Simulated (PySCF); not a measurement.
# C6H10O: runs on many settings, part 2 of 2

PySCF 2.14.0. Atoms count from 0.

**4. Shielding tensors: HCTH407/pcseg-1**

The job: settings as JSON, then the geometry in Å.

```
{"job": {"kind": "nmr", "xc": "HCTH407", "basis": "pcseg-1", "pop": false, "scf": {"diis": false, "max_cycle": 60}}, "charge": 0, "multiplicity": 1}
C     -0.130044    -0.147385    -2.403743
C      0.714424    -0.143662    -1.404682
C      1.948553    -0.665580    -0.808282
C      1.088489     0.332245    -0.061435
O      0.411070    -0.123388     1.068466
C     -0.842935     0.502067     1.266495
C     -1.466119    -0.067405     2.530311
H      0.038195    -0.747858    -3.284186
H     -1.026634     0.452007    -2.394951
H      1.941465    -1.683572    -0.446606
H      2.905901    -0.337748    -1.186558
H      1.450944     1.358714     0.032039
H     -0.703443     1.590684     1.362831
H     -1.493403     0.318277     0.398695
H     -1.628826    -1.135169     2.412694
H     -0.798201     0.089761     3.372931
H     -2.416433     0.420041     2.729351
```

With the program's defaults for keys left out, this is: GIAO HCTH407/pcseg-1 NMR shielding, non-relativistic, gas phase.

The log of the run:

```text
final grid: 132176 points
cycle   1  E = -309.5982518539  dE =  7.597e-01  |g| = 6.877e-01  |ddm| = 4.178e+00
cycle   2  E = -309.3746374997  dE =  2.236e-01  |g| = 1.235e+00  |ddm| = 2.574e+00
cycle   3  E = -308.8320396462  dE =  5.426e-01  |g| = 2.060e+00  |ddm| = 3.391e+00
cycle   4  E = -302.1409898916  dE =  6.691e+00  |g| = 4.141e+00  |ddm| = 1.343e+01
cycle   5  E = -259.2694366729  dE =  4.287e+01  |g| = 1.209e+01  |ddm| = 2.012e+01
cycle   6  E = -154.0784462805  dE =  1.052e+02  |g| = 1.520e+01  |ddm| = 9.616e+01
cycle   7  E = -78.3646677136  dE =  7.571e+01  |g| = 1.584e+01  |ddm| = 9.826e+01
cycle   8  E = -15.6438886438  dE =  6.272e+01  |g| = 1.748e+01  |ddm| = 4.004e+01
cycle   9  E = 21.0908157025  dE =  3.673e+01  |g| = 1.751e+01  |ddm| = 4.006e+01
cycle  10  E = -31.7365301028  dE = -5.283e+01  |g| = 1.591e+01  |ddm| = 3.683e+01
[... 40 cycles left out ...]
cycle  51  E = 21.4126373457  dE =  5.373e+01  |g| = 1.749e+01  |ddm| = 3.706e+01
cycle  52  E = -32.3208837961  dE = -5.373e+01  |g| = 1.602e+01  |ddm| = 3.706e+01
cycle  53  E = 21.4126373458  dE =  5.373e+01  |g| = 1.749e+01  |ddm| = 3.706e+01
cycle  54  E = -32.3208837961  dE = -5.373e+01  |g| = 1.602e+01  |ddm| = 3.706e+01
cycle  55  E = 21.4126373457  dE =  5.373e+01  |g| = 1.749e+01  |ddm| = 3.706e+01
cycle  56  E = -32.3208837961  dE = -5.373e+01  |g| = 1.602e+01  |ddm| = 3.706e+01
cycle  57  E = 21.4126373457  dE =  5.373e+01  |g| = 1.749e+01  |ddm| = 3.706e+01
cycle  58  E = -32.3208837961  dE = -5.373e+01  |g| = 1.602e+01  |ddm| = 3.706e+01
cycle  59  E = 21.4126373458  dE =  5.373e+01  |g| = 1.749e+01  |ddm| = 3.706e+01
cycle  60  E = -32.3208837961  dE = -5.373e+01  |g| = 1.602e+01  |ddm| = 3.706e+01
SCF not converged, last energy = -32.3208837961
```

Run time: 69 s. Hardware: 1 thread of Arm Neoverse V2, shared host; peak memory 0.5 GiB.

**What went wrong.** The SCF swings between two densities 53.73 Eh apart: plain iteration without DIIS overshoots. The remedy is to turn DIIS on. Numbers printed on the way are no properties of the molecule.

**5. Shielding tensors: PBE0/MINI**

The job, as its differences from that of step 4:

```diff
@@ -1,2 +1,2 @@
-{"job": {"kind": "nmr", "xc": "HCTH407", "basis": "pcseg-1", "pop": false, "scf": {"diis": false, "max_cycle": 60}}, "charge": 0, "multiplicity": 1}
+{"job": {"kind": "nmr", "xc": "PBE0", "basis": "MINI", "pop": true, "scf": {"conv": 1e-11, "aux": "def2-qzvpp-jkfit"}}, "charge": 0, "multiplicity": 1}
 C     -0.130044    -0.147385    -2.403743
```

Method: GIAO PBE0/MINI NMR shielding, non-relativistic, gas phase.

The log of the run:

```text
final grid: 132176 points
cycle   1  E = -306.8667340788  dE =  1.396e+00  |g| = 4.004e-01  |ddm| = 6.154e+00
cycle   2  E = -306.8566135627  dE =  1.012e-02  |g| = 4.675e-01  |ddm| = 1.356e+00
cycle   3  E = -306.9194466811  dE = -6.283e-02  |g| = 3.169e-02  |ddm| = 7.383e-01
cycle   4  E = -306.9196169676  dE = -1.703e-04  |g| = 2.310e-02  |ddm| = 8.627e-02
cycle   5  E = -306.9197775885  dE = -1.606e-04  |g| = 5.520e-03  |ddm| = 3.916e-02
cycle   6  E = -306.9197881894  dE = -1.060e-05  |g| = 7.621e-04  |ddm| = 1.017e-02
cycle   7  E = -306.9197883903  dE = -2.008e-07  |g| = 1.544e-04  |ddm| = 1.590e-03
cycle   8  E = -306.9197883993  dE = -8.972e-09  |g| = 3.150e-05  |ddm| = 3.485e-04
cycle   9  E = -306.9197883996  dE = -3.215e-10  |g| = 8.629e-06  |ddm| = 6.396e-05
cycle  10  E = -306.9197883996  dE = -2.956e-11  |g| = 1.275e-06  |ddm| = 1.979e-05
cycle  11  E = -306.9197883996  dE =  1.819e-12  |g| = 5.686e-07  |ddm| = 3.867e-06
converged SCF energy = -306.9197883996

GIAO shielding tensors (ppm)
atom      isotropic    diamagn.    paramagn.     s11        s22        s33       span
  0 C      121.328     247.571    -126.243     52.458    107.917    203.610    151.151
  1 C      119.638     248.714    -129.076     43.612     65.568    249.733    206.121
  2 C      210.157     248.664     -38.508    182.786    193.226    254.458     71.671
  3 C      182.601     235.422     -52.822    141.737    155.161    250.904    109.168
  4 O      359.970     369.950      -9.980    319.962    349.386    410.561     90.599
  5 C      164.633     236.591     -71.958    141.522    147.492    204.884     63.362
  6 C      204.359     239.090     -34.730    196.965    203.042    213.071     16.106
  7 H       24.411      27.293      -2.882     21.574     22.446     29.212      7.638
  8 H       24.359      25.908      -1.548     21.565     22.756     28.756      7.191
  9 H       28.702      26.217       2.485     22.593     25.809     37.705     15.112
 10 H       28.754      30.281      -1.527     23.024     23.562     39.678     16.654
 11 H       27.739      26.842       0.897     21.076     25.728     36.413     15.337
 12 H       27.913      27.156       0.757     22.200     28.130     33.410     11.210
 13 H       27.916      24.099       3.818     20.697     30.317     32.736     12.039
 14 H       29.356      24.536       4.820     23.493     27.620     36.956     13.463
 15 H       29.290      26.945       2.346     23.474     27.204     37.193     13.718
 16 H       29.672      28.136       1.536     23.869     26.440     38.706     14.837
```

It took 4.5 s on 1 thread of Arm Neoverse V2, shared host; peak memory 0.42 GiB.

Key values: δ C1 107.1, C0 105.4, C5 62.1, C3 44.1, H8 6.36, H7 6.31 ppm.

**6. NMR shieldings: B3LYP/pcSseg-1**

The job, as its differences from that of step 5:

```diff
@@ -1,2 +1,2 @@
-{"job": {"kind": "nmr", "xc": "PBE0", "basis": "MINI", "pop": true, "scf": {"conv": 1e-11, "aux": "def2-qzvpp-jkfit"}}, "charge": 0, "multiplicity": 1}
+{"job": {"kind": "nmr", "xc": "B3LYP", "basis": "pcSseg-1", "pop": false, "scf": {"damp": 2.0, "max_cycle": 62}}, "charge": 0, "multiplicity": 1}
 C     -0.130044    -0.147385    -2.403743
```

Level: GIAO B3LYP/pcSseg-1 NMR shielding, non-relativistic, gas phase.

The log of the run:

```text
damping 2.00 in the first 6 cycles
final grid: 132176 points
cycle   1  E = -309.6780071789  dE =  9.458e-01  |g| = 6.583e-01  |ddm| = 3.672e+00
cycle   2  E = -308.7939706035  dE =  8.840e-01  |g| = 2.253e+00  |ddm| = 1.030e+00
cycle   3  E = -299.7730416283  dE =  9.021e+00  |g| = 7.072e+00  |ddm| = 3.268e+00
cycle   4  E = -256.2174670884  dE =  4.356e+01  |g| = 1.616e+01  |ddm| = 8.850e+00
cycle   5  E = -172.4861924682  dE =  8.373e+01  |g| = 1.881e+01  |ddm| = 1.429e+01
cycle   6  E = -239.2694317892  dE = -6.678e+01  |g| = 1.171e+01  |ddm| = 5.056e+01
cycle   7  E = -238.7659476411  dE =  5.035e-01  |g| = 1.405e+01  |ddm| = 4.969e+01
cycle   8  E = -294.3278119248  dE = -5.556e+01  |g| = 6.890e+00  |ddm| = 2.485e+01
cycle   9  E = -299.0420279784  dE = -4.714e+00  |g| = 5.413e+00  |ddm| = 2.589e+01
cycle  10  E = -293.8707914527  dE =  5.171e+00  |g| = 5.166e+00  |ddm| = 1.841e+01
cycle  11  E = -309.2066363010  dE = -1.534e+01  |g| = 1.472e+00  |ddm| = 1.258e+01
cycle  12  E = -309.6109978851  dE = -4.044e-01  |g| = 7.644e-01  |ddm| = 1.837e+00
cycle  13  E = -309.7210655538  dE = -1.101e-01  |g| = 4.156e-01  |ddm| = 9.999e-01
cycle  14  E = -309.7600365299  dE = -3.897e-02  |g| = 1.773e-01  |ddm| = 4.888e-01
cycle  15  E = -309.7674470953  dE = -7.411e-03  |g| = 5.824e-02  |ddm| = 1.775e-01
cycle  16  E = -309.7682719181  dE = -8.248e-04  |g| = 1.147e-02  |ddm| = 5.463e-02
cycle  17  E = -309.7683049924  dE = -3.307e-05  |g| = 4.516e-03  |ddm| = 1.859e-02
cycle  18  E = -309.7683091487  dE = -4.156e-06  |g| = 1.425e-03  |ddm| = 4.759e-03
cycle  19  E = -309.7683095632  dE = -4.145e-07  |g| = 3.347e-04  |ddm| = 1.522e-03
cycle  20  E = -309.7683095857  dE = -2.243e-08  |g| = 1.394e-04  |ddm| = 5.448e-04
cycle  21  E = -309.7683095898  dE = -4.172e-09  |g| = 2.478e-05  |ddm| = 1.342e-04
cycle  22  E = -309.7683095900  dE = -1.252e-10  |g| = 1.024e-05  |ddm| = 3.401e-05
converged SCF energy = -309.7683095900

GIAO shielding tensors (ppm)
atom      isotropic    diamagn.    paramagn.     s11        s22        s33       span
  0 C       70.001     255.570    -185.569    -28.960     77.937    161.026    189.985
  1 C       36.594     264.318    -227.724    -56.767    -24.936    191.486    248.253
  2 C      166.840     257.119     -90.279    141.401    154.976    204.143     62.742
  3 C      124.156     242.853    -118.698     78.082     97.241    197.144    119.063
  4 O      260.057     399.894    -139.837    212.213    258.045    309.912     97.699
  5 C      109.476     246.694    -137.218     76.606     93.327    158.495     81.889
  6 C      163.295     245.746     -82.451    147.556    160.981    181.349     33.794
  7 H       26.059      28.392      -2.333     23.989     24.290     29.898      5.909
  8 H       25.840      33.295      -7.454     23.545     23.999     29.977      6.432
  9 H       30.455      32.270      -1.815     25.858     28.278     37.229     11.372
 10 H       30.460      30.448       0.012     25.701     26.499     39.179     13.478
 11 H       28.074      30.738      -2.664     23.158     26.751     34.311     11.153
 12 H       28.167      31.871      -3.704     24.464     27.697     32.340      7.876
 13 H       28.077      34.244      -6.168     23.212     29.516     31.502      8.290
 14 H       30.477      30.286       0.191     26.702     29.088     35.640      8.938
 15 H       30.432      28.830       1.602     26.635     28.784     35.876      9.240
 16 H       30.854      27.942       2.912     27.105     28.093     37.363     10.258
```

Run time: 29 s. Hardware: 1 thread of Arm Neoverse V2, shared host; peak memory 0.74 GiB.

Despite a damping factor outside the range 0 to 1, the SCF converged in 22 cycles.

This run: δ C1 145.3, C0 111.9, C5 72.4, C3 57.8, H8 5.99, H7 5.77 ppm.

**7. Run by run: NMR shifts**

Shifts (ppm) of some atoms, chosen among heavy atoms and hydrogens apart, with basis size and wall time:

```csv
run,C1,C0,C5,C3,H13,H12,O4,functions,time
PW91/pcSseg-0,142.0,116.6,74.2,60.8,3.81,3.73,61.8,83,14 s
PBE0/pcSseg-1,143.8,113.0,70.5,56.5,3.71,3.63,67.0,169,24 s
PBE0/MINI,107.1,105.4,62.1,44.1,2.81,2.81,16.4,45,4.5 s
B3LYP/pcSseg-1,145.3,111.9,72.4,57.8,3.75,3.66,75.7,169,29 s
```

**8. Results**

The summary covers parts 1 to 2.

| quantity | value |
| --- | --- |
| 13C shifts against TMS (PW91/pcSseg-0) | 142.0, 116.6, 74.2, 60.8, 20.2, 18.2 ppm |
| 1H shifts against TMS (PW91/pcSseg-0, means over atoms taken as alike) | 6.03, 5.80, 3.81, 3.73, 3.61, 1.87, 1.81, 1.46 ppm |
| 17O shifts against H2O (PW91/pcSseg-0) | 61.8 ppm |
| surface potential, least and greatest | -1.78 V and 0.80 V |
| range of the shift of O4 | 16.4 to 75.7 ppm |
| property runs in this session | 5, of which 1 failed and 1 gave unsound results |

In words: Single values in the summary come from the first run of each kind that ended normally (PW91/pcSseg-0), which need not be the best level. At PW91/pcSseg-0: The largest span, 238 ppm, is at C1, where the paramagnetic term is -226 ppm. By nearest atom (PW91/pcSseg-0), the HOMO sits on O4 60 %; C1 10 % and the LUMO on C0, C1 about 30 % each; H7, H8 about 7 % each. Across the 4 runs the shift of O4 moves most, between 16.4 (PBE0/MINI) and 75.7 ppm (B3LYP/pcSseg-1). A minimal basis is unusable for shieldings, so that end is no result.
